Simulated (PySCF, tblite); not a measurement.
# C3H9GaN2: infrared bands, NMR shifts, spin-spin couplings, electronic excitations and core binding energies in gas and solvents, part 3 of 3

tblite 0.8.0 and PySCF 2.14.0. Atoms count from 0.

## (9) Core-electron binding energies: SCAN, X2C

Job settings and geometry (Å):

```
{"job": {"kind": "xps"}, "charge": 0, "multiplicity": 1}
C      2.431617     0.437117    -0.451124
C      1.604187    -0.406858     0.377913
N      0.894802    -1.053956     1.019289
Ga    -1.199687    -1.174245     1.458488
C     -1.655376    -0.178144    -0.229185
N     -0.862589     1.042447    -0.391387
H      2.955244    -0.160463    -1.210112
H      1.735488     1.139990    -0.935049
H      3.163980     0.984326     0.158640
H     -1.493379    -2.720719     1.530775
H     -1.209000    -0.311640     2.788922
H     -2.752114    -0.001807    -0.239594
H     -1.451419    -0.852861    -1.078936
H     -1.210425     1.601064    -1.171282
H     -0.970103     1.633546     0.432605
```

With the program's defaults for keys left out, this is: delta-SCF UKS SCAN, pcX-2 on the ionised atom, pcseg-1 elsewhere, spin-free X2C.

The log of the run:

```text
ground state, core basis on atom 0 (C), 173 functions
  cycle   1  E = -2168.78001312  |g| = 5.78e-01
  cycle   2  E = -2168.56940738  |g| = 1.10e+00
  cycle   3  E = -2168.84102012  |g| = 3.23e-01
  cycle   4  E = -2168.86414209  |g| = 7.79e-02
  cycle   5  E = -2168.86561176  |g| = 2.14e-02
  cycle   6  E = -2168.86571515  |g| = 5.76e-03
  cycle   7  E = -2168.86572718  |g| = 1.22e-03
  cycle   8  E = -2168.86572394  |g| = 6.48e-04
  cycle   9  E = -2168.86572492  |g| = 1.31e-04
  E(ground) = -2169.13454332 Eh
hole in C 1s of atom 0
  cycle   1  E = -2157.55490553  |g| = 1.50e+00
  cycle   2  E = -2149.22595783  |g| = 3.61e+00
  cycle   3  E = -2157.66086121  |g| = 8.51e-01
  cycle   4  E = -2157.73334533  |g| = 8.98e-01
  cycle   5  E = -2157.95413858  |g| = 4.55e-01
  cycle   6  E = -2158.10256580  |g| = 9.99e-02
  cycle   7  E = -2158.10809117  |g| = 3.76e-02
  cycle   8  E = -2158.10878134  |g| = 1.46e-02
  cycle   9  E = -2158.10888579  |g| = 4.95e-03
  cycle  10  E = -2158.10889934  |g| = 2.20e-03
  cycle  11  E = -2158.10890699  |g| = 1.40e-03
  cycle  12  E = -2158.10890868  |g| = 8.44e-04
  cycle  13  E = -2158.10891134  |g| = 6.41e-04
  cycle  14  E = -2158.10891264  |g| = 2.63e-04
  E(ion) = -2158.37729735 Eh   <S^2> = 0.7683   hole on atom = 1.000   binding energy = 292.720 eV
ground state, core basis on atom 1 (C), 173 functions
  cycle   1  E = -2168.86957103  |g| = 6.00e-02
  cycle   2  E = -2168.86930915  |g| = 4.16e-02
  cycle   3  E = -2168.86900148  |g| = 5.55e-02
  cycle   4  E = -2168.86966224  |g| = 1.20e-02
  cycle   5  E = -2168.86969869  |g| = 4.34e-04
  cycle   6  E = -2168.86969725  |g| = 1.80e-04
  E(ground) = -2169.14054735 Eh
hole in C 1s of atom 1
  cycle   1  E = -2157.54018212  |g| = 1.50e+00
  cycle   2  E = -2153.28965547  |g| = 2.69e+00
  cycle   3  E = -2157.51516307  |g| = 9.75e-01
  cycle   4  E = -2157.76617439  |g| = 8.79e-01
  cycle   5  E = -2157.98379353  |g| = 4.42e-01
  cycle   6  E = -2158.09047720  |g| = 1.66e-01
  cycle   7  E = -2158.10412123  |g| = 1.13e-01
  cycle   8  E = -2158.11258838  |g| = 4.41e-02
  cycle   9  E = -2158.11349973  |g| = 1.95e-02
  cycle  10  E = -2158.11383624  |g| = 6.33e-03
  cycle  11  E = -2158.11389506  |g| = 6.23e-03
  cycle  12  E = -2158.11394278  |g| = 1.98e-03
  cycle  13  E = -2158.11395288  |g| = 7.79e-04
  cycle  14  E = -2158.11395460  |g| = 7.44e-04
  cycle  15  E = -2158.11395688  |g| = 2.76e-04
  E(ion) = -2158.38302976 Eh   <S^2> = 0.9408   hole on atom = 1.000   binding energy = 292.727 eV
ground state, core basis on atom 2 (N), 173 functions
  cycle   1  E = -2168.88049707  |g| = 7.50e-02
  cycle   2  E = -2168.87989804  |g| = 5.85e-02
  cycle   3  E = -2168.87927160  |g| = 7.91e-02
  cycle   4  E = -2168.88061419  |g| = 8.49e-03
  cycle   5  E = -2168.88063043  |g| = 7.02e-04
  cycle   6  E = -2168.88062986  |g| = 2.48e-04
  E(ground) = -2169.14770095 Eh
hole in N 1s of atom 2
  cycle   1  E = -2153.25618239  |g| = 1.86e+00
  cycle   2  E = -2148.85379591  |g| = 2.75e+00
  cycle   3  E = -2153.13317839  |g| = 1.16e+00
  cycle   4  E = -2153.84360365  |g| = 5.41e-01
  cycle   5  E = -2153.93951319  |g| = 2.78e-01
  cycle   6  E = -2153.94196932  |g| = 1.83e-01
  cycle   7  E = -2153.97091247  |g| = 2.93e-02
  cycle   8  E = -2153.97155626  |g| = 1.39e-02
  cycle   9  E = -2153.97172880  |g| = 7.19e-03
  cycle  10  E = -2153.97179105  |g| = 4.10e-03
  cycle  11  E = -2153.97184248  |g| = 2.68e-03
  cycle  12  E = -2153.97186933  |g| = 1.78e-03
  cycle  13  E = -2153.97188104  |g| = 1.57e-03
  cycle  14  E = -2153.97188778  |g| = 8.17e-04
  cycle  15  E = -2153.97188992  |g| = 3.79e-04
  E(ion) = -2154.23893603 Eh   <S^2> = 0.8079   hole on atom = 1.000   binding energy = 405.688 eV
ground state, core basis on atom 4 (C), 173 functions
  cycle   1  E = -2168.86758134  |g| = 5.66e-02
  cycle   2  E = -2168.86757833  |g| = 1.58e-02
  cycle   3  E = -2168.86746064  |g| = 2.73e-02
  cycle   4  E = -2168.86761668  |g| = 8.10e-03
  cycle   5  E = -2168.86763469  |g| = 1.35e-03
  cycle   6  E = -2168.86763431  |g| = 2.06e-04
  E(ground) = -2169.13582925 Eh
hole in C 1s of atom 4
  cycle   1  E = -2157.63364612  |g| = 1.51e+00
  cycle   2  E = -2156.78100723  |g| = 1.94e+00
  cycle   3  E = -2158.16711609  |g| = 3.40e-01
  cycle   4  E = -2158.20215516  |g| = 1.71e-01
  cycle   5  E = -2158.20858724  |g| = 1.20e-01
  cycle   6  E = -2158.21454047  |g| = 3.80e-02
  cycle   7  E = -2158.21518250  |g| = 8.62e-03
  cycle   8  E = -2158.21522544  |g| = 2.77e-03
  cycle   9  E = -2158.21523384  |g| = 1.38e-03
  cycle  10  E = -2158.21523613  |g| = 5.79e-04
  cycle  11  E = -2158.21523579  |g| = 1.46e-04
  E(ion) = -2158.48241785 Eh   <S^2> = 0.7721   hole on atom = 1.000   binding energy = 289.894 eV
ground state, core basis on atom 5 (N), 173 functions
  cycle   1  E = -2168.87779607  |g| = 7.43e-02
  cycle   2  E = -2168.87772560  |g| = 2.64e-02
  cycle   3  E = -2168.87765513  |g| = 3.24e-02
  cycle   4  E = -2168.87786932  |g| = 1.72e-03
  cycle   5  E = -2168.87786772  |g| = 1.06e-03
  cycle   6  E = -2168.87787048  |g| = 3.20e-04
  E(ground) = -2169.14530793 Eh
hole in N 1s of atom 5
  cycle   1  E = -2153.30982498  |g| = 1.85e+00
  cycle   2  E = -2151.87227404  |g| = 2.34e+00
  cycle   3  E = -2153.87271058  |g| = 4.98e-01
  cycle   4  E = -2153.89349957  |g| = 4.85e-01
  cycle   5  E = -2153.98339962  |g| = 2.23e-01
  cycle   6  E = -2154.00521144  |g| = 4.71e-02
  cycle   7  E = -2154.00625248  |g| = 1.08e-02
  cycle   8  E = -2154.00631519  |g| = 3.73e-03
  cycle   9  E = -2154.00632902  |g| = 1.50e-03
  cycle  10  E = -2154.00632865  |g| = 5.64e-04
  cycle  11  E = -2154.00633100  |g| = 2.28e-04
  E(ion) = -2154.27252884 Eh   <S^2> = 0.7658   hole on atom = 1.000   binding energy = 404.709 eV
```

Wall time 58 s (1 thread of Arm Neoverse V2, shared host); peak memory 0.71 GiB.

The holes in one table. −ε is the ground-state orbital energy:

```csv
hole,stands for,environment,ΔSCF (eV),−ε (eV),⟨S²⟩
C1s on C0,C0,methyl carbon α to a nitrile,292.72,275.4,0.768
C1s on C1,C1,nitrilium-type carbon,292.73 (doubtful),275.9,0.941
N1s on N2,N2,donor nitrogen of a Lewis adduct,405.69,387.0,0.808
C1s on C4,C4,sp3 CH2 bonded to Ga and N,289.89,273.3,0.772
N1s on N5,N5,amine nitrogen,404.71,385.5,0.766
```

Doubtful: the ion did not converge, its hole moved, or its ⟨S²⟩ is well above 0.75.

## (10) NMR shieldings: PBE0/pcSseg-1 in cyclohexane

Same as in step 9 but for these lines:

```diff
@@ -1,2 +1,2 @@
-{"job": {"kind": "xps"}, "charge": 0, "multiplicity": 1}
+{"job": {"kind": "nmr", "xc": "PBE0", "basis": "pcSseg-1", "solvent": "cyclohexane", "pop": true}, "charge": 0, "multiplicity": 1}
 C      2.431617     0.437117    -0.451124
```

With the program's defaults for keys left out, this is: GIAO PBE0/pcSseg-1 NMR shielding, non-relativistic, IEF-PCM cyclohexane.

The log of the run:

```text
coarse grid: 55448 points
cycle   1  E = -2153.2028945913  dE = -1.801e-01  |g| = 1.012e+00  |ddm| = 3.438e+00
cycle   2  E = -2153.0771378345  dE =  1.258e-01  |g| = 1.300e+00  |ddm| = 1.168e+00
cycle   3  E = -2153.2889138901  dE = -2.118e-01  |g| = 3.094e-01  |ddm| = 7.917e-01
cycle   4  E = -2153.3073769583  dE = -1.846e-02  |g| = 9.501e-02  |ddm| = 2.022e-01
cycle   5  E = -2153.3089799478  dE = -1.603e-03  |g| = 1.253e-02  |ddm| = 6.265e-02
cycle   6  E = -2153.3090129942  dE = -3.305e-05  |g| = 4.701e-03  |ddm| = 1.321e-02
cycle   7  E = -2153.3090171700  dE = -4.176e-06  |g| = 7.340e-04  |ddm| = 3.826e-03
final grid: 117248 points
cycle   8  E = -2153.3089994492  dE = -1.210e-09  |g| = 8.840e-04  |ddm| = 1.743e-03
cycle   9  E = -2153.3089992895  dE =  1.597e-07  |g| = 1.310e-03  |ddm| = 1.440e-03
cycle  10  E = -2153.3089995805  dE = -2.910e-07  |g| = 2.503e-04  |ddm| = 8.434e-04
cycle  11  E = -2153.3089995937  dE = -1.322e-08  |g| = 4.081e-05  |ddm| = 1.475e-04
cycle  12  E = -2153.3089995941  dE = -3.311e-10  |g| = 4.886e-06  |ddm| = 2.814e-05
converged SCF energy = -2153.3089995941

GIAO shielding tensors (ppm)
atom      isotropic    diamagn.    paramagn.     s11        s22        s33       span
  0 C      180.228     251.040     -70.812    167.076    174.453    199.155     32.078
  1 C       49.381     269.760    -220.379    -71.542    -58.066    277.752    349.294
  2 N       19.819     339.705    -319.886   -136.953   -109.191    305.602    442.555
  3 Ga    1446.441    2637.659   -1191.218   1383.701   1449.050   1506.572    122.871
  4 C      149.792     248.140     -98.349    124.505    145.721    179.148     54.643
  5 N      235.111     316.230     -81.119    200.961    240.866    263.505     62.544
  6 H       29.098      26.736       2.363     24.594     26.407     36.294     11.700
  7 H       27.496      30.750      -3.254     20.413     28.704     33.372     12.959
  8 H       29.124      26.072       3.052     24.514     26.499     36.360     11.846
  9 H       27.052      28.469      -1.417     20.887     22.615     37.653     16.766
 10 H       26.946      29.122      -2.176     21.216     23.157     36.465     15.249
 11 H       29.003      29.442      -0.439     23.191     28.169     35.650     12.459
 12 H       29.006      31.924      -2.918     25.199     27.796     34.024      8.825
 13 H       30.519      31.924      -1.405     22.493     27.707     41.357     18.864
 14 H       30.892      33.660      -2.768     24.218     29.590     38.867     14.649
```

Run time: 25 s. Hardware: 1 thread of Arm Neoverse V2, shared host; peak memory 1.3 GiB.

This run: δ C1 135.4, C4 35.0, C0 4.6, N2 247.1, H9 4.26, H6 2.68 ppm (means over like atoms).

## (11) Nuclear shieldings: PBE0/pcSseg-1 in water

Same as in step 10 but for these lines:

```diff
@@ -1,2 +1,2 @@
-{"job": {"kind": "nmr", "xc": "PBE0", "basis": "pcSseg-1", "solvent": "cyclohexane", "pop": true}, "charge": 0, "multiplicity": 1}
+{"job": {"kind": "nmr", "xc": "PBE0", "basis": "pcSseg-1", "solvent": "water", "pop": false}, "charge": 0, "multiplicity": 1}
 C      2.431617     0.437117    -0.451124
```

Method: GIAO PBE0/pcSseg-1 NMR shielding, non-relativistic, IEF-PCM water.

The log of the run:

```text
coarse grid: 55448 points
cycle   1  E = -2153.2152210835  dE = -1.920e-01  |g| = 1.006e+00  |ddm| = 3.438e+00
cycle   2  E = -2153.1111331361  dE =  1.041e-01  |g| = 1.255e+00  |ddm| = 1.137e+00
cycle   3  E = -2153.3033113000  dE = -1.922e-01  |g| = 2.528e-01  |ddm| = 7.447e-01
cycle   4  E = -2153.3151813269  dE = -1.187e-02  |g| = 9.373e-02  |ddm| = 1.720e-01
cycle   5  E = -2153.3167518960  dE = -1.571e-03  |g| = 1.059e-02  |ddm| = 5.760e-02
cycle   6  E = -2153.3167743414  dE = -2.245e-05  |g| = 4.205e-03  |ddm| = 1.112e-02
cycle   7  E = -2153.3167777926  dE = -3.451e-06  |g| = 6.511e-04  |ddm| = 3.609e-03
final grid: 117248 points
cycle   8  E = -2153.3167603508  dE = -2.015e-08  |g| = 7.494e-04  |ddm| = 1.619e-03
cycle   9  E = -2153.3167602825  dE =  6.830e-08  |g| = 9.937e-04  |ddm| = 1.192e-03
cycle  10  E = -2153.3167604539  dE = -1.714e-07  |g| = 6.624e-05  |ddm| = 6.518e-04
cycle  11  E = -2153.3167604547  dE = -8.013e-10  |g| = 3.033e-05  |ddm| = 5.144e-05
converged SCF energy = -2153.3167604547

GIAO shielding tensors (ppm)
atom      isotropic    diamagn.    paramagn.     s11        s22        s33       span
  0 C      180.157     251.385     -71.228    166.169    173.896    200.404     34.235
  1 C       45.226     269.814    -224.588    -77.333    -63.938    276.948    354.281
  2 N       30.484     340.244    -309.760   -121.411    -94.209    307.072    428.483
  3 Ga    1456.686    2637.683   -1180.996   1383.007   1454.327   1532.725    149.718
  4 C      150.333     247.874     -97.541    125.374    146.164    179.461     54.087
  5 N      237.151     316.823     -79.672    203.406    242.918    265.130     61.724
  6 H       28.784      26.328       2.457     24.250     25.983     36.120     11.870
  7 H       27.552      30.758      -3.206     20.474     28.783     33.399     12.925
  8 H       28.804      25.649       3.154     24.166     26.067     36.179     12.013
  9 H       27.299      28.936      -1.637     21.123     22.913     37.861     16.738
 10 H       27.205      29.567      -2.362     21.440     23.460     36.715     15.275
 11 H       28.937      29.259      -0.322     23.101     28.060     35.649     12.548
 12 H       29.024      31.799      -2.774     25.177     27.782     34.114      8.937
 13 H       30.297      31.743      -1.446     22.303     27.261     41.327     19.024
 14 H       30.764      33.560      -2.796     23.981     29.356     38.954     14.973
```

It took 22 s on 1 thread of Arm Neoverse V2, shared host; peak memory 1.3 GiB.

Key values: δ C1 140.3, C4 35.2, C0 5.3, N2 238.1, H9 3.99, H6 2.86 ppm (means over like atoms).

## (12) Ultraviolet spectrum: CAM-B3LYP/def2-SVPD in cyclohexane

Same as in step 11 but for these lines:

```diff
@@ -1,2 +1,2 @@
-{"job": {"kind": "nmr", "xc": "PBE0", "basis": "pcSseg-1", "solvent": "water", "pop": false}, "charge": 0, "multiplicity": 1}
+{"job": {"kind": "uv", "xc": "CAM-B3LYP", "basis": "def2-SVPD", "solvent": "cyclohexane", "nstates": 6, "ntriplets": 0}, "charge": 0, "multiplicity": 1}
 C      2.431617     0.437117    -0.451124
```

Level: TDDFT CAM-B3LYP/def2-SVPD, vertical, IEF-PCM cyclohexane (non-equilibrium linear response), core orbitals frozen in the response.

The log of the run:

```text
coarse grid: 55448 points
cycle   1  E = -2153.5832137010  dE = -1.095e-01  |g| = 6.419e-01  |ddm| = 4.999e+00
cycle   2  E = -2153.5249278830  dE =  5.829e-02  |g| = 8.816e-01  |ddm| = 1.400e+00
cycle   3  E = -2153.6590534863  dE = -1.341e-01  |g| = 1.376e-01  |ddm| = 7.947e-01
cycle   4  E = -2153.6622817578  dE = -3.228e-03  |g| = 5.522e-02  |ddm| = 1.558e-01
cycle   5  E = -2153.6628447515  dE = -5.630e-04  |g| = 5.474e-03  |ddm| = 6.450e-02
cycle   6  E = -2153.6628527943  dE = -8.043e-06  |g| = 2.098e-03  |ddm| = 1.526e-02
final grid: 117248 points
cycle   7  E = -2153.6628277657  dE = -3.157e-07  |g| = 2.033e-03  |ddm| = 6.711e-03
cycle   8  E = -2153.6628276266  dE =  1.391e-07  |g| = 2.254e-03  |ddm| = 4.731e-03
cycle   9  E = -2153.6628286861  dE = -1.059e-06  |g| = 3.322e-04  |ddm| = 2.412e-03
cycle  10  E = -2153.6628287097  dE = -2.363e-08  |g| = 6.869e-05  |ddm| = 3.204e-04
cycle  11  E = -2153.6628287111  dE = -1.389e-09  |g| = 2.540e-05  |ddm| = 1.335e-04
cycle  12  E = -2153.6628287114  dE = -3.429e-10  |g| = 6.509e-06  |ddm| = 1.065e-04
converged SCF energy = -2153.6628287114

Static polarisability (au): isotropic 94.414, principal 81.941 89.329 111.972

Singlet excitations
state   eV       nm        f      main configurations
  1   5.6442    219.7   0.01413   H->L 0.92
  2   5.9970    206.7   0.00558   H->L+1 0.63, H->L+5 0.11
  3   6.1989    200.0   0.01330   H->L+2 0.90
  4   6.3697    194.6   0.01232   H-1->L 0.80
  5   6.6032    187.8   0.02610   H-2->L 0.66, H->L+3 0.11
  6   6.7529    183.6   0.15930   H->L+3 0.39, H-1->L+1 0.14, H-2->L 0.13
```

Run time: 46 s. Hardware: 1 thread of Arm Neoverse V2, shared host; peak memory 1.1 GiB.

Key values: HOMO -7.90 eV, LUMO 0.74 eV; lowest singlet 5.64 eV.

## (13) Side by side: NMR shifts

Shifts (ppm) of some atoms, chosen among heavy atoms and hydrogens apart, means over like atoms, with basis size and wall time:

```csv
run,C1,C0,H9,H6,N2,N5,Ga3,functions,time
PBE0/pcSseg-1,132.3,4.2,4.45,2.57,253.2,32.0,271,171,30 s
wB97X-D/pcSseg-2,135.6,4.3,4.45,2.48,252.2,27.6,274,369,2 min
PBE0/pcSseg-1 in cyclohexane,135.4,4.6,4.26,2.68,247.1,31.8,255,171,25 s
PBE0/pcSseg-1 in water,140.3,5.3,3.99,2.86,238.1,31.4,236,171,22 s
```

The continuum's effect on the ground state:

```csv
solvent,ε,polarisation energy (Eh),μ (D)
cyclohexane,2.02,-0.0056,6.54
water,78.36,-0.0158,7.51
```

## (14) Comparing the runs: electronic excitations

Excitations and ground-state properties, with basis size and wall time:

```csv
run,lowest singlet (eV),brightest (eV),f,gap (eV),α (Å³),μ (D),functions,time
CAM-B3LYP/def2-SVPD,5.56,6.75,0.082,8.51,12.48,5.90,210,4.6 min
CAM-B3LYP/def2-SVPD in cyclohexane,5.64,6.75,0.159,8.64,13.99,6.55,210,46 s
```

## (15) What came out

What follows sums up all 3 parts.

```
                                                              quantity                        value
                             strongest single infrared mode (GFN2-xTB)        1758 cm⁻¹, 570 km/mol
                                          zero-point energy (GFN2-xTB)                68.5 kcal/mol
                                                           point group                           C1
                                  rotational constants (main isotopes)         3.44, 1.47, 1.09 GHz
                                13C shifts against TMS (PBE0/pcSseg-1)         132.3, 35.1, 4.2 ppm
1H shifts against TMS (PBE0/pcSseg-1, means over atoms taken as alike)   4.45, 2.57, 2.26, 0.46 ppm
                                15N shifts against NH3 (PBE0/pcSseg-1)              253.2, 32.0 ppm
                             71Ga shifts against GaH4- (PBE0/pcSseg-1)                      271 ppm
                                 surface potential, least and greatest           -1.19 V and 1.67 V
                  largest coupling of the table (B3LYP/pcSseg-1+pcJ-1)      1J(C,H) C0–H6, 144.6 Hz
                                  lowest singlet (CAM-B3LYP/def2-SVPD)  5.56 eV (223 nm), f = 0.011
                              brightest single state of those computed  state 7, 6.75 eV, f = 0.082
                                                        lowest triplet                      5.34 eV
                                     vertical ionisation energy (ΔSCF)                      8.66 eV
          C1s binding energies, SCAN/pcX-2 (standing for 2 of 3 atoms)      C0 292.72, C4 289.89 eV
                                      N1s binding energies, SCAN/pcX-2      N2 405.69, N5 404.71 eV
                        range of the shift of Ga3 (PBE0/pcSseg-1 runs)               236 to 271 ppm
                                           range of the lowest singlet              5.56 to 5.64 eV
```

In words: All 39 modes are real, so the xTB geometry is a minimum. The strongest single mode, at 1758 cm⁻¹, moves mainly H10 and H9. Unscaled tight-binding wavenumbers are off by several per cent, some by more. Its intensities can rank the bands wrongly. Couplings across rotatable bonds belong to this one conformer; where others are populated, the observed values are averages, and the simulated multiplets take (2 J gauche + J anti)/3 across rotating chain bonds. C0 (methyl carbon α to a nitrile) binds its C1s electron 2.83 eV more tightly than C4 (sp3 CH2 bonded to Ga and N). Only 2 of the 3 C atoms are covered by sound results. At one level, PBE0/pcSseg-1: Across the 3 runs the shift of Ga3 moves most, between 236 (PBE0/pcSseg-1 in water) and 271 ppm (PBE0/pcSseg-1). Part of that comes from the computed reference. The continuum holds electrostatics alone: no hydrogen bonds to the solvent, and the gas-phase geometry is kept. The lowest singlet runs from 5.56 eV (CAM-B3LYP/def2-SVPD) to 5.64 eV (CAM-B3LYP/def2-SVPD in cyclohexane), while the orbital gap spans 8.51 to 8.64 eV. The lowest state need not be the same one in every run. The runs solved for a few states only, so the brightest column depends on that window. Spin-orbit coupling is left out, which matters for shieldings and couplings at and beside the heavy atoms.
